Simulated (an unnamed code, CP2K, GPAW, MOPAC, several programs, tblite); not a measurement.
**What each method gives for MgCdS2 (ordering on rocksalt)**

MgCdS2, ordered on the rocksalt lattice (R-3m) with 4 atoms a cell, relaxed with r2SCAN in the unnamed code, was computed with several methods. It is trigonal, R-3m (No. 166); conventional cell a = 3.774 Å, c = 18.505 Å, 19.02 Å³ an atom. Mg has 6 S at 2.63 Å; Cd has 6 S at 2.71 Å; S has 3 Mg at 2.63 Å and 3 Cd at 2.71 Å. Computed, not measured; no magnetism was allowed, and whether the structure is a known phase isn't checked.

```
CELL_PARAMETERS angstrom
1.88678 1.08933 6.16825
-1.88678 1.08933 6.16825
0.00000 -2.17866 6.16825
ATOMIC_POSITIONS crystal
Mg 0.00000 0.00000 0.00000
Cd 0.50000 0.50000 0.50000
S 0.25411 0.25411 0.25411
S 0.74589 0.74589 0.74589
```

Gaps and times are for a single point on this cell; volume and bulk modulus come from each method's own relaxation or energy curve at fixed shape, which is too stiff where a cell has free coordinates or axes. Times are rough, from shared hosts (Arm Neoverse V1), and each method has its own mesh and cell size. A dagger marks a closed or tiny gap in a crystal that DFT finds insulating: a failure of the method or a wrong SCF state. A double dagger marks a value from a curve with shape and coordinates held. PM7 (MOPAC), GFN1-xTB (tblite), GFN2-xTB (tblite) treat a cluster of cells at its zone centre, which samples few k points: where these miss a band edge, the gap comes out too large for that reason alone. Gaps from k meshes are read at a limited set of points (mesh, symmetry points, PBE's band edges), so each method's own least gap may be somewhat smaller. xTB and the PM methods were fitted mostly to molecules, and can miss a solid's gap by electronvolts. Minimal bases can be far off for gaps. GLLB-SC's gap includes the derivative discontinuity. d marks a direct gap, i an indirect one (no mark: not told apart), a dash a value that wasn't computed or didn't pass its checks.

```json
{"method": "light PBE (260 eV and a coarse mesh)", "kind": "light plane-wave", "gap (eV)": "1.43 i", "own volume (Å³/atom)": "–", "bulk modulus (GPa)": "–", "atoms computed": "4", "processor time": "1.6 s"}
{"method": "PBE", "kind": "semilocal", "gap (eV)": "1.41 i", "own volume (Å³/atom)": "19.38", "bulk modulus (GPa)": "73‡", "atoms computed": "4", "processor time": "8.4 s"}
{"method": "GFN1-xTB (tblite)", "kind": "tight binding", "gap (eV)": "0.01†", "own volume (Å³/atom)": "19.66‡", "bulk modulus (GPa)": "61‡", "atoms computed": "108", "processor time": "–"}
{"method": "PM7 (MOPAC)", "kind": "semi-empirical", "gap (eV)": "3.62", "own volume (Å³/atom)": "20.39‡", "bulk modulus (GPa)": "141‡", "atoms computed": "108", "processor time": "–"}
{"method": "GFN2-xTB (tblite)", "kind": "tight binding", "gap (eV)": "0.21†", "own volume (Å³/atom)": "18.86‡", "bulk modulus (GPa)": "44‡", "atoms computed": "108", "processor time": "–"}
{"method": "r2SCAN", "kind": "semilocal", "gap (eV)": "1.96 i", "own volume (Å³/atom)": "19.02", "bulk modulus (GPa)": "81‡", "atoms computed": "4", "processor time": "21 s"}
{"method": "PBE/single zeta (GPAW)", "kind": "small basis", "gap (eV)": "1.81 i", "own volume (Å³/atom)": "–", "bulk modulus (GPa)": "–", "atoms computed": "4", "processor time": "–"}
{"method": "PBE/SZV (CP2K)", "kind": "small basis", "gap (eV)": "0.24 i", "own volume (Å³/atom)": "–", "bulk modulus (GPa)": "–", "atoms computed": "4", "processor time": "–"}
{"method": "PBE/DZVP (CP2K)", "kind": "small basis", "gap (eV)": "1.35 i", "own volume (Å³/atom)": "–", "bulk modulus (GPa)": "–", "atoms computed": "4", "processor time": "–"}
{"method": "GLLB-SC (GPAW)", "kind": "model potential", "gap (eV)": "2.86", "own volume (Å³/atom)": "–", "bulk modulus (GPa)": "–", "atoms computed": "4", "processor time": "–"}
```

Against r2SCAN (1.96 eV) and with closed or daggered gaps left aside, the nearest gap at the points sampled is that of PBE/single zeta (GPAW) (-0.15 eV) and the farthest that of PBE/SZV (CP2K) (-1.72 eV). r2SCAN is only a yardstick of convenience: semilocal gaps usually lie below measured ones, which GLLB-SC and hybrids aim to mend.

Volumes against r2SCAN's: PBE +1.9 %.

Runs without a result: PM6 (MOPAC) (single point, out of time).

Spin-orbit coupling is left out.
